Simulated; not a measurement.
# ZrTaO3: a trial structure relaxed, part 3 of 3

Where does this trial cell of ZrTaO3 go when cell and atoms are let free?

DFT PBE, scalar-relativistic, plane waves, PAW.

## 5. Final relaxation

The end of the coarse run is made exact in the group found at a tolerance of 0.06 Å and reduced to its primitive cell.

Contents of input.yaml:

```yaml
crystal:
  lattice:
    - [4.1249043242, 0.0, 0.0]
    - [-2.0624521621, 3.5722719329, 0.0]
    - [0.0, 0.0, 6.2720779158]
  atoms:
    - { symbol: Zr, position: [0.0, 0.0, 0.0], spin: 0.73 }
    - { symbol: Ta, position: [0.0, 0.0, 0.5] }
    - { symbol: O, position: [0.5, 0.0, 0.5] }
    - { symbol: O, position: [0.0, 0.5, 0.5] }
    - { symbol: O, position: [0.5, 0.5, 0.5] }
basis:
  ecutwfc: 420
kpoints:
  mp_grid: { grid: [12, 12, 6] }
hamiltonian:
  xc: pbe
scf:
  occupations: { method: gaussian, width: 0.1 }
output:
  forces: true
  stress: true
  eigenvalues: true
  populations: true
magnetization:
  spin_polarized: true
relax:
  adjacent_minimum: "off"
  f_tol: 0.01
  max_steps: 80
  cell: { stress_tol: 0.05 }
```

The run is started by

```
dft run input.yaml --threads 1 --pin off --max-ram 2560MiB --backend cpu --events-out ev --progress --plain --runs-dir out
```

Output:

```text
Warning: RAYON_NUM_THREADS=1 ignored (pool sized by the plan → 1); use --threads N
Engine: dft, x86_64-unknown-linux-gnu
Pseudopotentials: kind: paw
Pseudopotential: Zr, paw, valence charge 12, recommended cutoff 420 eV (normal), Zr.paw
Pseudopotential: Ta, paw, valence charge 13, recommended cutoff 420 eV (normal), Ta.paw
Pseudopotential: O, paw, valence charge 6, recommended cutoff 420 eV (normal), O.paw
Functional definition: PBE
  parameter kappa = 0.804
  parameter beta = 0.06672455060314922
  exchange = pbe_x(kappa = kappa, mu = beta*pi^2/3)
  correlation = pbe_c(beta = beta)
Crystal: 5 atoms, lattice volume = 92.421 Å³
Basis set: ecut = 420 eV, 1785 PW (Γ), exchange–correlation on 60×60×90 points (8 copies of the dense FFT grid, shifted against one another)
Bands: 27, of which v1, the nominal top of the filled ones, is band 22 counted from 1 (21 counted from 0)
Symmetry: 24 space group operations
Space group: P6/mmm (ITA 191), of the structure as read, at distance tolerance 4.5e-5 Å
Magnetic group: BNS 191.233 (UNI 1463), of the structure as read, at distance tolerance 4.5e-5 Å
k-points: 76 of 864
Non-local potential: Zr, projectors of the file, l = 0: 3, l = 1: 2, l = 2: 2, l = 3: 2
Non-local potential: Ta, projectors of the file, l = 0: 3, l = 1: 2, l = 2: 2, l = 3: 1
Non-local potential: O, projectors of the file, l = 0: 2, l = 1: 2, l = 2: 1
PAW form: soft (Blöchl's): semilocal exchange-correlation on the pseudo side does not see the compensation charge
PAW one-centre angular grid: Zr, 590 points (default); XC on 64 Gauss nodes
PAW one-centre angular grid: Ta, 590 points (default); XC on 64 Gauss nodes
PAW one-centre angular grid: O, 110 points (default); XC on 64 Gauss nodes
Initial density: superposition of atomic densities (chi_scale 0.1, normalization cell, long waves kept (reshape's long-wave potential 0.63 eV rms))
Starting moments: Σ|m| = 0.73 μB on 1 of 5 sites
Initial wavefunctions: pseudopotential atomic-orbital guess
Functional: x = pbe(κ = 0.804, μ = 0.2195149727645171), c = pbe(β = 0.06672455060314922)
SCF iter   1: F=—  HF=-15821.132798 eV  |F-HF|=—  |Δ(HF+E_count)|=         —  Δρ=1.17e-1 (↑1.17e-1 ↓1.15e-1)  dr2=1.39e2  dr2_m=1.30e-2  M=0.631 μB ∫|m|=0.772 μB  β_m=0.30  ethr=3.10e-3  ⟨swp⟩=5.1  Hψ=17339  notcnv=0
Mixer restart at iter 1: flushing history
preconditioner: auto → Kerker (q_TF=auto, 2.402 Å⁻¹)  [metal: Δε(μ)=0.000 eV  Ē_g=6.669 eV  σ=0.100 eV  W_gap=0.00  n_scr=22 (ndim 8)  ℏωp=20.1 eV  f_vac=0.000  D(μ)=5.00/eV (n_scr^D=42)]
spin=Collinear: Kerker preconditioning applied to the charge; magnetization (m = ρ↑ − ρ↓) channel mixes plain (no charge-response kernel on spin).
SCF iter   2: F=—  HF=-15813.789254 eV  |F-HF|=—  |Δ(HF+E_count)|=    7.34e0  Δρ=3.80e-2 (↑3.80e-2 ↓3.60e-2)  dr2=1.92e1  dr2_m=2.67e-3  M=0.868 μB ∫|m|=0.887 μB  β_m=0.33  ethr=3.10e-3  ⟨swp⟩=3.1  Hψ=9949  notcnv=0  defer=61
SCF iter   3: F=—  HF=-15812.088646 eV  |F-HF|=—  |Δ(HF+E_count)|=    1.70e0  Δρ=2.22e-2 (↑2.22e-2 ↓1.95e-2)  dr2=6.80e0  dr2_m=5.21e-3  M=1.068 μB ∫|m|=1.083 μB  β_m=0.46  ethr=3.10e-3  ⟨swp⟩=2.6  Hψ=6724  notcnv=0  defer=30
SCF iter   4: F=—  HF=-15810.927986 eV  |F-HF|=—  |Δ(HF+E_count)|=    1.16e0  Δρ=1.40e-2 (↑1.40e-2 ↓1.34e-2)  dr2=4.80e-1  dr2_m=2.67e-3  M=1.277 μB ∫|m|=1.297 μB  β_m=0.73  ethr=3.10e-3  ⟨swp⟩=2.9  Hψ=8110  notcnv=0  defer=34
SCF iter   5: F=—  HF=-15811.314002 eV  |F-HF|=—  |Δ(HF+E_count)|=   3.86e-1  Δρ=6.60e-3 (↑6.60e-3 ↓6.51e-3)  dr2=3.21e-1  dr2_m=1.89e-3  M=1.321 μB ∫|m|=1.340 μB  β_m=0.69  ethr=1.12e-3  ⟨swp⟩=3.0  Hψ=8899  notcnv=0  defer=46
SCF iter   6: F=—  HF=-15811.290107 eV  |F-HF|=—  |Δ(HF+E_count)|=   2.39e-2  Δρ=1.66e-3 (↑1.53e-3 ↓1.66e-3)  dr2=1.76e-2  dr2_m=2.88e-4  M=1.307 μB ∫|m|=1.330 μB  β_m=0.84  ethr=7.47e-4  ⟨swp⟩=1.1  Hψ=4187  notcnv=0  defer=44
SCF iter   7: F=—  HF=-15811.292991 eV  |F-HF|=—  |Δ(HF+E_count)|=         —  Δρ=1.28e-3 (↑1.28e-3 ↓1.20e-3)  dr2=8.10e-3  dr2_m=1.40e-4  M=1.338 μB ∫|m|=1.362 μB  β_m=0.84  ethr=4.08e-5  ⟨swp⟩=2.6  Hψ=6753  notcnv=0  defer=43
Mixer restart at iter 7: flushing history
SCF iter   8: F=—  HF=-15811.295436 eV  |F-HF|=—  |Δ(HF+E_count)|=   2.45e-3  Δρ=2.02e-3 (↑2.02e-3 ↓1.80e-3)  dr2=1.57e-2  dr2_m=7.89e-5  M=1.311 μB ∫|m|=1.336 μB  β_m=0.41  ethr=1.88e-5  ⟨swp⟩=2.0  Hψ=6211  notcnv=0  defer=43
SCF iter   9: F=—  HF=-15811.294274 eV  |F-HF|=—  |Δ(HF+E_count)|=   1.16e-3  Δρ=5.53e-4 (↑5.53e-4 ↓3.75e-4)  dr2=6.32e-4  dr2_m=2.19e-5  M=1.324 μB ∫|m|=1.349 μB  β_m=0.76  ethr=1.88e-5  ⟨swp⟩=1.6  Hψ=4958  notcnv=0  defer=42
SCF iter  10: F=—  HF=-15811.294363 eV  |F-HF|=—  |Δ(HF+E_count)|=   8.90e-5  Δρ=2.33e-4 (↑2.33e-4 ↓8.13e-5)  dr2=7.37e-5  dr2_m=1.29e-5  M=1.322 μB ∫|m|=1.347 μB  β_m=0.88  ethr=1.47e-6  ⟨swp⟩=2.1  Hψ=5467  notcnv=0  defer=42
SCF iter  11: F=—  HF=-15811.294407 eV  |F-HF|=—  |Δ(HF+E_count)|=   4.40e-5  Δρ=7.82e-5 (↑7.82e-5 ↓7.06e-5)  dr2=4.38e-6  dr2_m=3.50e-6  M=1.320 μB ∫|m|=1.345 μB  β_m=0.94  ethr=1.71e-7  ⟨swp⟩=2.1  Hψ=6681  notcnv=0  defer=42
SCF iter  12: F=—  HF=-15811.294417 eV  |F-HF|=—  |Δ(HF+E_count)|=   9.74e-6  Δρ=5.39e-5 (↑4.89e-5 ↓5.39e-5)  dr2=8.10e-7  dr2_m=2.08e-6  M=1.321 μB ∫|m|=1.346 μB  β_m=0.97  ethr=1.02e-8  ⟨swp⟩=2.3  Hψ=7102  notcnv=0  defer=42
SCF iter  13: F=—  HF=-15811.294420 eV  |F-HF|=—  |Δ(HF+E_count)|=   2.91e-6  Δρ=4.31e-5 (↑3.96e-5 ↓4.31e-5)  dr2=1.50e-7  dr2_m=1.43e-6  M=1.323 μB ∫|m|=1.348 μB  β_m=0.50  ethr=1.88e-9  ⟨swp⟩=2.0  Hψ=6281  notcnv=0  defer=42
SCF iter  14: F=—  HF=-15811.294423 eV  |F-HF|=—  |Δ(HF+E_count)|=   2.93e-6  Δρ=3.36e-5 (↑3.36e-5 ↓2.63e-5)  dr2=1.73e-7  dr2_m=7.53e-7  M=1.326 μB ∫|m|=1.351 μB  β_m=0.75  ethr=3.50e-10  ⟨swp⟩=3.2  Hψ=8497  notcnv=0  defer=42
SCF iter  15: F=—  HF=-15811.294425 eV  |F-HF|=—  |Δ(HF+E_count)|=   2.88e-6  Δρ=1.25e-5 (↑9.79e-6 ↓1.25e-5)  dr2=9.81e-8  dr2_m=9.73e-8  M=1.332 μB ∫|m|=1.357 μB  β_m=0.99  ethr=3.50e-10  ⟨swp⟩=3.0  Hψ=9148  notcnv=0  defer=42
SCF iter  16: F=—  HF=-15811.294426 eV  |F-HF|=—  |Δ(HF+E_count)|=   3.95e-7  Δρ=2.30e-6 (↑2.30e-6 ↓2.26e-6)  dr2=4.57e-8  dr2_m=1.08e-9  M=1.335 μB ∫|m|=1.360 μB  β_m=1.00  ethr=2.28e-10  ⟨swp⟩=3.2  Hψ=8514  notcnv=0  defer=42
iter 17 did not close the SCF: its close was put off until two iterations running show no level that it waits for move by more than its bar (scf_convergence_deferred on its scf_iter line)
SCF iter  17: F=-15811.294426 eV  HF=-15811.294426 eV  |F-HF|=3.64e-12  |Δ(HF+E_count)|=  4.87e-10  Δρ=2.93e-7 (↑2.93e-7 ↓2.36e-7)  dr2=2.31e-10  dr2_m=2.26e-12  M=1.335 μB ∫|m|=1.360 μB  β_m=1.00  ethr=1.06e-10  ⟨swp⟩=3.3  Hψ=12482  notcnv=0
iter 18 did not close the SCF: its close was put off until two iterations running show no level that it waits for move by more than its bar (scf_convergence_deferred on its scf_iter line)
SCF iter  18: F=-15811.294426 eV  HF=-15811.294426 eV  |F-HF|=9.48e-10  |Δ(HF+E_count)|=  1.06e-10  Δρ=3.72e-7 (↑3.72e-7 ↓3.28e-7)  dr2=1.05e-9  dr2_m=8.14e-12  M=1.335 μB ∫|m|=1.360 μB  β_m=1.00  ethr=1.00e-12  ⟨swp⟩=1.0  Hψ=10785  notcnv=0
iter 19 did not close the SCF: its close was put off until two iterations running show no level that it waits for move by more than its bar (scf_convergence_deferred on its scf_iter line)
SCF iter  19: F=-15811.294426 eV  HF=-15811.294426 eV  |F-HF|=5.46e-12  |Δ(HF+E_count)|=  3.27e-11  Δρ=3.93e-8 (↑3.93e-8 ↓3.20e-8)  dr2=1.17e-11  dr2_m=1.44e-13  M=1.335 μB ∫|m|=1.360 μB  β_m=1.00  ethr=1.00e-12  ⟨swp⟩=1.0  Hψ=8948  notcnv=0
SCF iter  20: F=-15811.294426 eV  HF=-15811.294426 eV  |F-HF|=1.09e-11  |Δ(HF+E_count)|=  1.82e-12  Δρ=4.65e-8 (↑4.65e-8 ↓2.29e-8)  dr2=1.06e-11  dr2_m=3.45e-13  M=1.335 μB ∫|m|=1.360 μB  ethr=1.00e-12  ⟨swp⟩=1.0  Hψ=8818  notcnv=0
the search or the solves at the SCF's close seem to have found levels that the self-consistency loop had missed (the run counts 1). By its estimate they hold under 1e-12 electrons; where the run keeps them, the occupations were computed again with them
SCF 1 converged in 20 iterations: F = -15811.294426 eV  dr2 = 1.06e-11
relax step   1: F+E_penalty+E_count = -15811.29442586 eV  Δ(F+E_penalty+E_count) = +0.000e0 eV  max|allowed force component| = 1.998e-30 eV/Å  Δτ_max = 0.0000 Å  P = +0.038 GPa  Ω = 92.421 Å³  (20 SCF iters, dr2 threshold 1.00e-7 eV, accepted)
[... 17 lines left out ...]
relax step   2: F+E_penalty+E_count = -15811.29546592 eV  Δ(F+E_penalty+E_count) = -1.040e-3 eV  max|allowed force component| = 2.419e-30 eV/Å  Δτ_max = 0.0000 Å  P = +0.054 GPa  Ω = 92.200 Å³  energy of the carried Pulay correction = +5.921e-4 eV  (8 SCF iters, dr2 threshold 2.60e-7 eV, accepted)
[... 15 lines left out ...]
relax step   3: F+E_penalty+E_count = -15811.29554826 eV  Δ(F+E_penalty+E_count) = -8.234e-5 eV  max|allowed force component| = 9.343e-30 eV/Å  Δτ_max = 0.0000 Å  P = -0.025 GPa  Ω = 92.189 Å³  energy of the carried Pulay correction = +6.385e-4 eV  (10 SCF iters, dr2 threshold 3.17e-8 eV, accepted)
[... 15 lines left out ...]
relax step   4: F+E_penalty+E_count = -15811.29498032 eV  Δ(F+E_penalty+E_count) = +5.679e-4 eV  max|allowed force component| = 3.618e-29 eV/Å  Δτ_max = 0.0000 Å  P = -0.036 GPa  Ω = 92.189 Å³  stress off target by 3.88e-2 GPa  SCF on the basis re-selected at this cell (its energy is not comparable with the rows above)  (10 SCF iters)
basis re-selected at this cell: Δ(F+E_penalty+E_count) = +5.679e-4 eV, ΔP = -0.011 GPa vs the last step (what re-selecting the basis moved, of the pressure what is left beyond the Pulay correction that the steps carried, after the strain that the cell walked since its last selection, with what the two solves' SCF thresholds leave and, on support functions, any second-order correction that the steps lacked; it is no measure of the basis error at this ecutwfc). This SCF's stress stands 3.88e-2 GPa from its target on what of the cell is left free (relax.cell.stress_tol is 5.00e-2 GPa) and its largest allowed force component is 3.62e-29 eV/Å (relax.f_tol is 1.00e-2 eV/Å): within both
SCF converged after 10 iterations
Magnetization: 1.3299 μB (22.1650 up, 20.8350 down)
Absolute magnetization: 1.3561 μB (∫|ρ↑−ρ↓|, with the PAW one-centre terms)
Spin contamination: 0.0158 ħ² per cell (⟨S²⟩ above its minimum at these occupations)
Per-site moments (μB) at R_I (Å): [(0.7506029156228731, 1.2882684073283344), (0.007282933079242822, 0.8514571080734988), (0.020271710788021004, 0.8514571080734988), (0.020271710788020935, 0.8514571080734988), (0.02027171078802099, 0.8514571080734988)]
Free energy (F): -15811.294980 eV
Harris-Foulkes:  -15811.294980 eV  (|F-HF|=3.64e-12)
Internal energy: -15811.269611 eV  (E = F + TS)
E sigma→0 (E₀):  -15811.282296 eV
Entropy (-TS):   -0.025370 eV (-5.074 meV/atom)
Fermi energy:    8.385509 eV
--- Per-component energies (eV) ---
  E_band       = -456.523520
  E_kinetic    = 1208.030128
  E_local      = -3917.235331  (includes V_loc(G=0)·N_el)
  E_nonlocal   = 241.542703
  E_hartree    = 1487.895996
  E_xc         = -593.784051
  E_vxc        = -667.224963  (∫ρ·V_xc dr)
  E_paw        = -11822.384822  (= ΣΔE_a)
  E_vpaw       = -297.435467  (= ΣTr[D̂ρ^β])
  E_aug_tail   = 0.007476  (compensation charges beyond the density's cutoff)
  E_ewald      = -2415.341710
  E_smearing   = -0.025370  (= −TS)
  E_closure    = 0.000000  (closes the sum)
  Σ components = -15811.294980   (vs F -15811.294980, Δ=0.00e0)
--- Forces (eV/Å), atoms counted from 1 ---
  atom   1  Zr     0.00000000    -0.00000000     0.00000000
  atom   2  Ta    -0.00000000     0.00000000     0.00000000
  atom   3  O      0.00000000     0.00000000     0.00000000
  atom   4  O      0.00000000     0.00000000     0.00000000
  atom   5  O     -0.00000000    -0.00000000     0.00000000
  max |Σ_I F_I| component: 5.05e-29 eV/Å
--- Stress (GPa, compression-positive) ---
       -0.035005      -0.000000       0.000000
        0.000000      -0.035005       0.000000
        0.000000       0.000000      -0.038817
  P = ⅓ Tr σ = -0.0363 GPa (-0.363 kbar)
--- Band table (eV; the first three rows and the last of 152) ---
  k-point 0 ↑: bands = ["-60.7915", "-41.9836", "-27.3770", "-27.3770", "-27.1513", "-19.9723", "-19.9723", "-19.9480", "-13.2637", "-9.5235", "-9.5235", "0.2328", "2.4779", "2.5566", "2.5566", "4.6495", "5.8003", "5.8003", "6.5360", "6.7773", "7.8648", "7.8648", "8.5802", "8.5802", "9.3580", "9.3580", "10.4413"]
[... 3 lines left out ...]
--- Relaxed structure (3 steps of the walk, 3 accepted, 1 SCFs on fresh bases) ---
  F+E_penalty+E_count = -15811.29498032 eV   max|allowed force component| = 3.618e-29 eV/Å   (the final SCF, on the basis selected at the relaxed cell)
  cell:  # Å, volume = 92.1893 Å³
    - [4.128276887629085, 0.0, 0.0]
    - [-2.0641384438145427, 3.5751926585429445, 0.0]
    - [0.0, 0.0, 6.246149853713137]
  atoms:
    - { symbol: Zr, position: [7.584169356257585e-37, 1.9059196522029055e-36, 0.0] }
    - { symbol: Ta, position: [-1.4127311433395263e-36, -1.4636620533491927e-36, 0.49999999999999994] }
    - { symbol: O, position: [0.49999999999999994, -3.4046815149849325e-37, 0.49999999999999994] }
    - { symbol: O, position: [0.0, 0.49999999999999994, 0.49999999999999994] }
    - { symbol: O, position: [0.49999999999999994, 0.49999999999999994, 0.49999999999999994] }
--- Löwdin populations: 5 sites ---
  site symbol       q [e]    m [muB]
     0     Zr     11.6373     1.2066
     1     Ta     11.8939     0.0154
     2      O      6.4222     0.0205
     3      O      6.4222     0.0205
     4      O      6.4222     0.0205
  spilling = 0.004702 (of n_electrons = 43.000000)
```

Wall time 1.7 min (1 thread of AMD EPYC 7R43 (Zen 3), shared host); peak memory 0.66 GiB.

Step by step:

| step | E - E(step 1) (eV/cell) | largest force component (eV/Å) | pressure (GPa) | volume (Å³) |
| --- | --- | --- | --- | --- |
| 1 | 0.0000 | 0.0000 | 0.04 | 92.42 |
| 2 | -0.0010 | 0.0000 | 0.05 | 92.20 |
| 3 | -0.0011 | 0.0000 | -0.02 | 92.19 |
| 4 | -0.0006 | 0.0000 | -0.04 | 92.19 |

Step 1 is the start. Step 4 repeats the geometry before it on a plane-wave basis chosen anew for that cell, so its energy need not be comparable with the rows above.

|  | before | after | change |
| --- | --- | --- | --- |
| a (Å) | 4.125 | 4.128 | +0.1 % |
| b (Å) | 4.125 | 4.128 | +0.1 % |
| c (Å) | 6.272 | 6.246 | -0.4 % |
| volume (Å³/atom) | 18.48 | 18.44 | -0.3 % |
| shortest distance (Å) | 2.062 | 2.064 | +0.1 % |
| space group (0.01 Å) | P6/mmm | P6/mmm | same |

The run keeps the 24 symmetry operations of the start, so it could not have lowered the symmetry.

Site by site:

```csv
atom,moment in the atom's sphere (μB),Löwdin electrons
Zr1,0.75,11.64
Ta2,0.01,11.89
O3,0.02,6.42
O4,0.02,6.42
O5,0.02,6.42
```

The Löwdin counts miss 0.20 of the 43 electrons, which the atomic orbitals do not span, so they are no charges.

## 6. What came out

This closing draws on all 3 parts. Changes of volume or cell count from the first structure of part 1.

```
                                                              quantity                                                                       value
                                symmetry at the end (tolerance 0.05 Å)                                                space group P6/mmm (No. 191)
                                                     conventional cell  a = 4.128 Å, b = 4.128 Å, c = 6.246 Å, α = 90.00°, β = 90.00°, γ = 120.00°
                                                                volume                                                               18.44 Å³/atom
energy over the elements (uncorrected; H, N, O, F and Cl as molecules)                                                               -0.06 eV/atom
                                                       gap on the mesh                                                                none (metal)
                                                          total moment                                                                1.33 μB/cell
```

In words: The space group P6/mmm (No. 191) is kept, and the volume per atom grows by 35.0 % from the first guess. A negative formation energy is needed for stability but isn't enough; other structures and compounds were not set against it here. No finished test with a distortion of lower symmetry is shown, so the end may be a saddle point. The runs treat Ta without spin-orbit coupling. An odd count of electrons in a cell without spin polarisation forces a partly filled band, so those cells are metals by count; spin or a larger cell could change that. Other magnetic orders were not searched.
